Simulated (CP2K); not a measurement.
# C2H6CuNSi (Cu(CNMe)(SiH3)): GFN2-xTB

What is the energy difference between two shapes of C2H6CuNSi (Cu(CNMe)(SiH3)) at GFN2-xTB? 

The results are computed with CP2K 2026.2.

5 further runs of the same task are left out: 1 that didn't finish, 4 set aside as unsound or not needed.

## Step 1: The molecule

The species is C2H6CuNSi (11 atoms), meant as a singlet with charge 0. SMILES: `C[N+]#[C-]->[Cu][SiH3]`. The shape comes from GFN2-xTB, which is rough for such elements, and wasn't checked as a minimum.

Bond lengths: Cu1–C2 1.820 Å, C2–N3 1.164 Å, N3–C4 1.386 Å, Cu1–Si8 2.338 Å, C4–H5 1.092 Å, C4–H6 1.092 Å, C4–H7 1.092 Å, Si8–H9 1.486 Å, Si8–H10 1.487 Å, Si8–H11 1.487 Å. Some angles: Cu1–C2–N3 179.4°, C2–Cu1–Si8 179.7°, C2–N3–C4 179.6°, N3–C4–H5 109.4°, N3–C4–H6 109.5°, N3–C4–H7 109.4°, Cu1–Si8–H9 118.7°, Cu1–Si8–H10 118.7°, Cu1–Si8–H11 118.6°, H5–C4–H6 109.5°.

## Step 2: Energy and gradient at GFN2-xTB

Contents of gas.inp:

```
&GLOBAL
 PROJECT_NAME gas
 RUN_TYPE ENERGY_FORCE
 PRINT_LEVEL MEDIUM
&END

&FORCE_EVAL
 METHOD Quickstep
 &DFT
  CHARGE 0
  MULTIPLICITY 1
  &QS
   METHOD XTB
   EPS_DEFAULT 1.0E-10
   &XTB
    GFN_TYPE TBLITE
    &TBLITE
     METHOD GFN2
    &END
    CHECK_ATOMIC_CHARGES F
   &END
  &END
  &POISSON
   PERIODIC NONE
   POISSON_SOLVER ANALYTIC
  &END
  &SCF
   SCF_GUESS ATOMIC
   EPS_SCF 1.0E-06
   MAX_SCF 150
   ADDED_MOS 2
   &DIAGONALIZATION
    ALGORITHM STANDARD
   &END
   &MIXING
    METHOD DIRECT_P_MIXING
    ALPHA 0.4
   &END
   &SMEAR ON
    METHOD FERMI_DIRAC
    ELECTRONIC_TEMPERATURE [K] 300
   &END
  &END
  &PRINT
   &MOMENTS
    PERIODIC F
    REFERENCE COM
    MAX_MOMENT 1
   &END
   &MO ON
    ENERGIES T
    OCCUPATION_NUMBERS T
    NDIGITS 6
    &EACH
     QS_SCF 0
    &END
    ADD_LAST NUMERIC
   &END
   &HIRSHFELD OFF
   &END
  &END
 &END
 &SUBSYS
  &CELL
   ABC [angstrom] 14.3 14.2 19.8
   PERIODIC NONE
  &END
  &COORD
   Cu     7.035295     7.246365     9.059415
   C      7.032275     7.248585    10.879115
   N      7.021185     7.241675    12.043435
   C      7.017285     7.236145    13.429625
   H      7.300445     8.224355    13.797245
   H      7.730875     6.493585    13.792365
   H      6.017045     6.986275    13.788845
   Si     7.028785     7.241245     6.721095
   H      8.282955     7.588225     6.002755
   H      6.095905     8.152885     6.006735
   H      6.701015     5.975645     6.013265
  &END
 &END
 &PRINT
  &FORCES ON
  &END
 &END
&END
```

Run with:

```sh
OMP_NUM_THREADS=1 cp2k.psmp -i gas.inp > gas.out 2>&1
```

Standard output:

```text
CP2K| version string:                                       CP2K version 2026.2
 CP2K| Input file name                                                   gas.inp

 GLOBAL| Basis set file name                                           BASIS_SET
 GLOBAL| Potential file name                                           POTENTIAL
 GLOBAL| Coordinate file name                                      __STD_INPUT__
 GLOBAL| Method name                                                        CP2K
 GLOBAL| Project name                                                        gas
 GLOBAL| Run type                                                   ENERGY_FORCE
 GLOBAL| FFT library                                                       FFTW3
 GLOBAL| Diagonalization library                                       ScaLAPACK
 GLOBAL| Global print level                                               MEDIUM
 GLOBAL| Total number of message passing processes                             1
 GLOBAL| Number of threads for this process                                    1
 GLOBAL| CPU model name                                                  UNKNOWN

 CELL| Volume [angstrom^3]:                                          4020.588000
 CELL| Vector a [angstrom]:      14.300     0.000     0.000   |a| =    14.300000
 CELL| Vector b [angstrom]:       0.000    14.200     0.000   |b| =    14.200000
 CELL| Vector c [angstrom]:       0.000     0.000    19.800   |c| =    19.800000
 CELL| Angle (b,c), alpha [degree]:                                    90.000000
 CELL| Angle (a,c), beta  [degree]:                                    90.000000
 CELL| Angle (a,b), gamma [degree]:                                    90.000000
 CELL| Numerically orthorhombic:                                             YES
 CELL| Periodicity                                                          NONE

 GENERATE|  Preliminary Number of Bonds generated:                             0
 GENERATE|  Achieved consistency in connectivity generation.

                  #####   #####        #     #   #     #       #
                 #     # #     #      #    ##### #     #   # #####  ####
                 #     # #           #       #   ###   #       #   #    #
                 #     #  #####     #        #   #  #  #   #   #   ######
                 #   # #       #   #         #   #   # #   #   #   #
                 #    #  #     #  #          #   #  #  # # #   #    #   #
                  #### #  #####  #           #   ###   ##  #   #     ###

                                   GFN2-xTB
                                 Version 0.0

 xTB| Parameter file                                             xTB1_parameters
 xTB| Basis expansion STO-NG                                                   6
 xTB| Basis expansion STO-NG for Hydrogen                                      4
 xTB| Repulsive pair potential accuracy                               0.1000E-09
 xTB| Repulsive enhancement factor                                      0.000000
 xTB| Halogen interaction potential                                            T
 xTB| Halogen interaction potential cutoff radius                         20.000
 xTB| Nonbonded interactions                                                   F
 xTB| vdW potential type:                                              DFTD3(BJ)
 xTB| D3 Dispersion: Parameter                                         dftd3.dat
 xTB| Huckel constants ks kp kd                        1.850     2.250     2.000
 xTB| Huckel constants ksp k2sh                                  2.080     2.850
 xTB| Mataga-Nishimoto exponent                                            2.000
 xTB| Repulsion potential exponent                                         1.500
 xTB| Coordination number scaling kcn(s) kcn(p) kc     0.006    -0.003    -0.005
 xTB| Electronegativity scaling                                           -0.007
 xTB| Halogen potential scaling kxr kx2                          1.300     0.440
 xTB| SCC mixer:                                                       AUTO
 xTB| tblite accuracy:                                                 1.000E+00
 xTB| tblite SCC mixer damping:                                            0.400
 xTB| tblite SCC mixer iterations:                                           250
 xTB| tblite SCC mixer memory:                                               250
 xTB| tblite SCC mixer solver:                                         GVD
 xTB| tblite SCC mixer omega0:                                         1.000E-02
 xTB| tblite SCC mixer min weight:                                     1.000E+00
 xTB| tblite SCC mixer max weight:                                     1.000E+05
 xTB| tblite SCC mixer weight factor:                                  1.000E-02

 ATOMIC KIND INFORMATION

  1. Atomic kind: Cu                                    Number of atoms:       1

     Orbital Basis Set                                                 Cu_STO-4G

       Number of orbital shell sets:                                           3
       Number of orbital shells:                                               3
       Number of primitive Cartesian functions:                               11
       Number of Cartesian basis functions:                                   10
       Number of spherical basis functions:                                    9
       Norm type:                                                              3

     AE Potential information for                                         Copper
       Gaussian exponent of the core charge distribution:               1.461027
       Electronic configuration (s p d ...):                       1   0  10   0

[... 117 lines left out ...]
 POISSON| Solver                                                        ANALYTIC
 POISSON| Periodicity                                                       NONE

 Extrapolation method: initial_guess

 Number of electrons:                                                         34
 Number of occupied orbitals:                                                 17
 Number of molecular orbitals:                                                36

 Number of orbital functions:                                                 36
 Number of independent orbital functions:                                     36

 SCF WAVEFUNCTION OPTIMIZATION

  Step     Update method      Time    Convergence         Total energy    Change
  ------------------------------------------------------------------------------
     1 TBLite/Diag 0.40E+00    0.0     0.22270221       -15.8008004072 -1.58E+01
     2 TBLite/Diag 0.40E+00    0.0     0.12267773       -15.8250162144 -2.42E-02
     3 TBLite/Diag 0.40E+00    0.0     0.07730271       -15.8286258792 -3.61E-03
     4 TBLite/Diag 0.40E+00    0.0     0.08356752       -15.8227432089  5.88E-03
     5 TBLite/Diag 0.40E+00    0.0     0.07404438       -15.8306616321 -7.92E-03
     6 TBLite/Diag 0.40E+00    0.0     0.00348677       -15.8306727295 -1.11E-05
     7 TBLite/Diag 0.40E+00    0.0     0.00328969       -15.8307012185 -2.85E-05
     8 TBLite/Diag 0.40E+00    0.0     0.00083374       -15.8306905522  1.07E-05
     9 TBLite/Diag 0.40E+00    0.0     0.00044275       -15.8306952199 -4.67E-06
    10 TBLite/Diag 0.40E+00    0.0     0.00010742       -15.8306948585  3.61E-07
    11 TBLite/Diag 0.40E+00    0.0     0.00006418       -15.8306943828  4.76E-07
    12 TBLite/Diag 0.40E+00    0.0     0.00004830       -15.8306943206  6.23E-08
    13 TBLite/Diag 0.40E+00    0.0     0.00000602       -15.8306943153  5.24E-09
    14 TBLite/Diag 0.40E+00    0.0     0.00000384       -15.8306943531 -3.77E-08
    15 TBLite/Diag 0.40E+00    0.0     0.00000025       -15.8306943555 -2.45E-09

  *** SCF run converged in    15 steps ***

  Core Hamiltonian energy:                                    -16.01608139925998
  Repulsive potential energy:                                   0.19365304557624
  Electrostatic energy:                                        -0.00240137870732
  Self-consistent dispersion energy:                           -0.00583534933089
  Non-self consistent dispersion energy:                       -0.00002927377958
  Correction for halogen bonding:                               0.00000000000000
  Electronic entropic energy:                                  -0.00000000000000
  Fermi energy:                                                -0.29745089740873

  Total energy:                                               -15.83069435550154
  Total energy (extrapolated to T->0):                        -15.83069435550154

 MULLIKEN POPULATION ANALYSIS

  # Atom   Element   Kind        Atomic population                    Net charge
       1     Cu         1                11.067470                     -0.067470
       2     C          2                 3.966347                      0.033653
       4     C          2                 4.042312                     -0.042312
[... 7 lines of this table left out ...]
       8     Si         5                 3.726616                      0.273384
 # Total charge                          34.000000                      0.000000

 TB_DIPOLE| Dipole type                                             non-periodic
 TB_DIPOLE| Ref. Point [Bohr]      13.28479310      13.68858706      17.89339432
 TB_DIPOLE| Moment [a.u.]          -0.00370244      -0.00092474       3.66260615
 TB_DIPOLE| Moment [Debye]         -0.00941066      -0.00235045       9.30941536
 TB_DIPOLE| Derivative [a.u.]       0.00000000       0.00000000       0.00000000

 MO| EIGENVALUES AND OCCUPATION NUMBERS
 MO|
 MO|  Index      Eigenvalue [a.u.]        Eigenvalue [eV]             Occupation
 MO|      1              -0.715744             -19.476398               2.000000
 MO|      2              -0.687583             -18.710099               2.000000
 MO|      3              -0.657665             -17.895966               2.000000
[... 32 lines of this table left out ...]
 MO|     36               1.097597              29.867123               0.000000
 MO| Sum:                                                              34.000000
 MO| E(Fermi):           -0.297451 a.u.         -8.094051 eV

 ENERGY| Total FORCE_EVAL ( QS ) energy [hartree]            -15.830694355501537

 FORCES| Atomic forces [hartree/bohr]
 FORCES|   Atom     x               y               z               |f|
 FORCES|      1 -1.00811117E-04  8.02282570E-05 -8.13963173E-04   8.24096779E-04
 FORCES|      2 -4.66846740E-05 -8.12902554E-05 -4.22328214E-03   4.22432238E-03
 FORCES|      3  1.93863219E-04 -2.60726343E-06  2.16643571E-03   2.17509389E-03
[... 8 lines of this table left out ...]
 FORCES| Sum     2.67255836E-17  5.17164436E-17 -1.29074269E-16
 FORCES| Total atomic force                                       1.41594541E-16

 MEMORY| Estimated peak process memory [MiB]                                 140

 -------------------------------------------------------------------------------
 ----                             MULTIGRID INFO                            ----
 -------------------------------------------------------------------------------
 total grid count     :          1722              cutoff [a.u.]            1.00

 -------------------------------------------------------------------------------
 -                                                                             -
 -                                T I M I N G                                  -
 -                                                                             -
 -------------------------------------------------------------------------------
 SUBROUTINE                       CALLS  ASD         SELF TIME        TOTAL TIME
                                MAXIMUM       AVERAGE  MAXIMUM  AVERAGE  MAXIMUM
 CP2K                                 1  1.0    0.003    0.003    0.053    0.053
 qs_forces                            1  2.0    0.000    0.000    0.045    0.045
 qs_energies                          1  3.0    0.000    0.000    0.041    0.041
 scf_env_do_scf                       1  4.0    0.000    0.000    0.036    0.036
 scf_env_do_scf_inner_loop           15  5.0    0.004    0.004    0.036    0.036
 qs_scf_new_mos                      15  6.0    0.000    0.000    0.023    0.023
 cp_dbcsr_plus_fm_fm_t               17  7.9    0.000    0.000    0.013    0.013
 calculate_dm_sparse                 16  7.0    0.000    0.000    0.013    0.013
 dbcsr_multiply_generic              17  8.9    0.001    0.001    0.010    0.010
 rebuild_ks_matrix                   16  6.8    0.000    0.000    0.007    0.007
 build_tblite_ks_matrix              16  7.8    0.006    0.006    0.007    0.007
 qs_ks_update_qs_env                 15  6.0    0.000    0.000    0.006    0.006
 copy_dbcsr_to_fm                    31  7.4    0.000    0.000    0.005    0.005
 make_m2s                            34  9.9    0.000    0.000    0.005    0.005
 eigensolver                         16  7.0    0.001    0.001    0.005    0.005
 -------------------------------------------------------------------------------

 -------------------------------------------------------------------------------
```

Wall time 0.3 s (1 thread of Arm Neoverse V1, shared host).

(Part 1 of 2 ends here.)
